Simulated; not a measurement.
# PWS3 (element-swapped structure): how the settings move a single-point run, part 2 of 2

Aim: see which settings change the result for PWS3 (element-swapped structure), by how much, and at what cost.

Reference level DFT PBE, plane waves, PAW, scalar-relativistic, no spin polarisation. Earlier steps stand in the parts before.

### Step 5. Changed: eigensolver.kind davidson, hubbard.sites [{species: W, l: d, u_eff: 4.0}], hubbard.double_counting amf

Contents of input.yaml:

```yaml
crystal:
  lattice:
    - [6.070173, 0.0, 0.0]
    - [-3.035086, 5.256927, 0.0]
    - [0.0, -3.504615, 6.38044]
  atoms:
    - { symbol: W, position: [0.16788, 0.33576, 0.50364] }
    - { symbol: W, position: [0.83212, 0.66424, 0.49636] }
    - { symbol: S, position: [0.41104, 0.15724, 0.24522] }
    - { symbol: S, position: [0.08798, 0.49902, 0.24522] }
    - { symbol: S, position: [0.7462, 0.83418, 0.24522] }
    - { symbol: S, position: [0.58896, 0.84276, 0.75478] }
    - { symbol: S, position: [0.91202, 0.50098, 0.75478] }
    - { symbol: S, position: [0.2538, 0.16582, 0.75478] }
    - { symbol: P, position: [0.44516, 0.89032, 0.33548] }
    - { symbol: P, position: [0.55484, 0.10968, 0.66452] }
  symmetry: { tolerance: 0.0003 }
kpoints:
  mp_grid: { grid: [4, 4, 4], shift: [0, 0, 0] }
magnetization:
  spin_polarized: false
scf:
  occupations: { method: fermi_dirac }
  eigensolver: { kind: davidson }
hamiltonian:
  pseudopotentials: { kind: paw }
  xc: pbe
  hubbard: { sites: [{ species: W, l: d, u_eff: 4.0 }], double_counting: amf }
basis:
  ecutwfc: 420
output:
  forces: true
  stress: true
  eigenvalues: true
```

Started as:

```bash
dft run input.yaml --threads 1 --pin off --max-ram 2560MiB --backend cpu --events-out ev --progress --plain --runs-dir out
```

Standard output, shortened:

```text
Warning: crystal.lattice misses the space group found at crystal.symmetry.tolerance 3.0e-4 in a digit that the deck types, which is why this is a warning: making the lattice exact moves one of its numbers by a whole unit of that number's last typed decimal, or more. The operation that it [...]
Warning: RAYON_NUM_THREADS=1 ignored (pool sized by the plan → 1); use --threads N
W: projections on atomic orbitals take those of the free atom [Kr 4d10 4f14] 5s2 5p6 5d4 6s2, of charge +0.00 (hamiltonian.pseudopotentials.projection_atoms); the dataset's partial waves leave at most 6.5e-5 of an orbital's norm unspanned inside its sphere
S: projections on atomic orbitals take those of the free atom [Ne] 3s2 3p4, of charge +0.00 (hamiltonian.pseudopotentials.projection_atoms); the dataset's partial waves leave at most 1.6e-7 of an orbital's norm unspanned inside its sphere
[...]
SCF converged after 9 iterations
Free energy (F): -27694.705999 eV
[...]
E sigma→0 (E₀):  -27694.680535 eV
Entropy (-TS):   -0.050927 eV (-5.093 meV/atom)
Fermi energy:    9.339139 eV
[...]
DFT+U double counting: amf (around mean field; hamiltonian.hubbard.double_counting)
--- Forces (eV/Å), atoms counted from 1 ---
  atom   1  W      0.00000000     0.00000001     0.04907131
  atom   2  W     -0.00000000    -0.00000001    -0.04907131
  atom   3  S     -0.27666996     0.57904690     0.89070479
  atom   4  S     -0.36313413    -0.52912637     0.89070505
  atom   5  S      0.63980416    -0.04991990     0.89070491
  atom   6  S      0.27666996    -0.57904690    -0.89070479
  atom   7  S      0.36313413     0.52912637    -0.89070505
  atom   8  S     -0.63980416     0.04991990    -0.89070491
[...]
--- Stress (GPa, compression-positive) ---
       -2.181688      -0.000001       0.000000
        0.000001      -2.181688       0.000000
        0.000000       0.000000      -1.881777
  P = ⅓ Tr σ = -2.0817 GPa (-20.817 kbar)
--- Band table (eV; the first three rows and the last of 14) ---
[...]
Occupation matrices written to <dir>
```

Caution: the run may have ended on a state that is not the lowest.

Wall time 2.6 min (1 thread of Arm Neoverse N1, shared host); peak memory 0.56 GiB.

The U term adds an energy of its own, so the shift says nothing about which run is better. Its first SCF ended 0.402 eV higher; the search for a lower state found the one reported.

### Step 6. Changed: mp_grid.grid [5, 5, 5]

Contents of input.yaml:

```yaml
crystal:
  lattice:
    - [6.070173, 0.0, 0.0]
    - [-3.035086, 5.256927, 0.0]
    - [0.0, -3.504615, 6.38044]
  atoms:
    - { symbol: W, position: [0.16788, 0.33576, 0.50364] }
    - { symbol: W, position: [0.83212, 0.66424, 0.49636] }
    - { symbol: S, position: [0.41104, 0.15724, 0.24522] }
    - { symbol: S, position: [0.08798, 0.49902, 0.24522] }
    - { symbol: S, position: [0.7462, 0.83418, 0.24522] }
    - { symbol: S, position: [0.58896, 0.84276, 0.75478] }
    - { symbol: S, position: [0.91202, 0.50098, 0.75478] }
    - { symbol: S, position: [0.2538, 0.16582, 0.75478] }
    - { symbol: P, position: [0.44516, 0.89032, 0.33548] }
    - { symbol: P, position: [0.55484, 0.10968, 0.66452] }
  symmetry: { tolerance: 0.0003 }
kpoints:
  mp_grid: { grid: [5, 5, 5], shift: [0, 0, 0] }
magnetization:
  spin_polarized: false
scf:
  occupations: { method: fermi_dirac }
hamiltonian:
  pseudopotentials: { kind: paw }
  xc: pbe
basis:
  ecutwfc: 420
output:
  forces: true
  stress: true
  eigenvalues: true
```

Started as:

```bash
dft run input.yaml --threads 1 --pin off --max-ram 2560MiB --backend cpu --events-out ev --progress --plain --runs-dir out
```

Standard output, shortened:

```text
Warning: crystal.lattice misses the space group found at crystal.symmetry.tolerance 3.0e-4 in a digit that the deck types, which is why this is a warning: making the lattice exact moves one of its numbers by a whole unit of that number's last typed decimal, or more. The operation that it [...]
Warning: RAYON_NUM_THREADS=1 ignored (pool sized by the plan → 1); use --threads N
[...]
[... 5 set-up lines as earlier in the session ...]
[...]
Crystal: 10 atoms, lattice volume = 203.603 Å³
Basis set: ecut = 420 eV, 3981 PW (Γ), exchange–correlation on 90×90×100 points (8 copies of the dense FFT grid, shifted against one another)
Bands: 47, of which v1, the nominal top of the filled ones, is band 37 counted from 1 (36 counted from 0)
[... 1 set-up line as earlier in the session ...]
[...]
SCF iter   8: F=-27693.210701 eV  HF=-27693.210701 eV  |F-HF|=6.80e-9  |Δ(HF+E_count)|=   1.52e-8  Δρ=3.45e-6  dr2=2.26e-8  ethr=1.35e-10  ⟨swp⟩=9.0  Hψ=5097  notcnv=0
[...]
SCF converged after 8 iterations
Free energy (F): -27693.210701 eV
[...]
E sigma→0 (E₀):  -27693.093900 eV
Entropy (-TS):   -0.233601 eV (-23.360 meV/atom)
Fermi energy:    9.459630 eV
[...]
--- Forces (eV/Å), atoms counted from 1 ---
  atom   1  W     -0.00000000    -0.00000004    -0.15359189
  atom   2  W      0.00000000     0.00000004     0.15359189
  atom   3  S     -0.39507714     0.75206953     1.07048969
  atom   4  S     -0.45377249    -0.71818125     1.07049004
  atom   5  S      0.84884972    -0.03388752     1.07048984
  atom   6  S      0.39507714    -0.75206953    -1.07048969
  atom   7  S      0.45377249     0.71818125    -1.07049004
  atom   8  S     -0.84884972     0.03388752    -1.07048984
[...]
--- Stress (GPa, compression-positive) ---
       -7.495298       0.000000       0.000000
       -0.000000      -7.495298       0.000001
        0.000000       0.000001      -3.693300
  P = ⅓ Tr σ = -6.2280 GPa (-62.280 kbar)
--- Band table (eV; the first three rows and the last of 23) ---
[...]
```

Wall time 28 s (1 thread of Arm Neoverse N1, shared host); peak memory 0.53 GiB.

Changing the k-point mesh leaves the energy as it was (-0.2 meV/atom).

### Step 7. Side by side

The summary covers parts 1 to 2.

| run | ending | energy change | pressure (GPa) | gap (eV) | force (eV/Å) | cycles | time |
| --- | --- | --- | --- | --- | --- | --- | --- |
| reference | converged | 0 | -6.2 | 0.00 | 1.76 | 8 | 26 s |
| 1: occupations.method cold, occupations.width 0.1, hubbard.sites [{species: W, l: d, u_eff: 3.0}], hubbard.double_counting fll | converged | +674.8 meV/atom (σ→0) (U changed: no physical gain or loss) | -5.8 | 0.00 | 1.69 | 16 | 40 s |
| 2: ecutwfc 350 eV | converged | +3.0 meV/atom | -6.2 | 0.00 | 1.76 | 8 | 14 s |
| 3: eigensolver.kind davidson, hubbard.sites [{species: W, l: d, u_eff: 4.0}], hubbard.double_counting amf | converged | -149.7 meV/atom (U changed: no physical gain or loss) | -2.1 | 0.13 | 1.88 | 21 | 2.6 min |
| 4: mp_grid.grid [5, 5, 5] | converged | -0.2 meV/atom | -6.2 | 0.00 | 1.78 | 8 | 28 s |

Times don't compare one to one where runs were asked for different outputs or read a saved state (see the inputs); cycles may leave out searches for a lower state.

Residual by cycle in the longest SCF loop of each run; runs are numbered as in the table. The quantity is the density residual dr2, in eV.

| cycle | reference | run 1 | run 2 | run 3 | run 4 |
| --- | --- | --- | --- | --- | --- |
| 1 | 0.347 | 3 | 0.35 | 3.88 | 0.345 |
| 2 | 0.0177 | 1.62 | 0.0177 | 1.5 | 0.016 |
| 4 | 3.7e-4 | 0.0447 | 3.3e-4 | 0.0274 | 5.2e-4 |
| 5 | 8.7e-5 | 0.0196 | 7.7e-5 | 0.00337 | 1.1e-4 |
| 6 | 5.4e-6 | 0.00181 | 5.3e-6 | 2.2e-4 | 5.3e-6 |
| 8 | 1.9e-8 | 6.5e-4 | 2.2e-8 | 3.7e-5 | 2.3e-8 |
| 9 | - | 8.1e-4 | - | 6.7e-5 | - |
| 11 | - | 1.3e-4 | - | 2.5e-7 | - |
| 12 | - | 7.7e-5 | - | 2.1e-8 | - |
| 13 | - | 1.6e-5 | - | - | - |
| 15 | - | 1.6e-7 | - | - | - |
| 16 | - | 3.2e-8 | - | - | - |

**Reading.** Of the converged runs whose energies compare with the reference's, «ecutwfc 350 eV» moves the energy most (+3.0 meV/atom). Run 2 ran under the cutoff that the potentials recommend, as the log warns, so basis error is mixed into its values. A changed U is a change of model: its shifts are not errors of convergence. The reference leaves spin out although W can carry a moment, so its state need not be the lowest.

The reference is no final answer either: the cell is far from equilibrium (-6 GPa, forces up to 1.8 eV/Å), so its values aren't those of the relaxed material; the structure is made up and not relaxed.
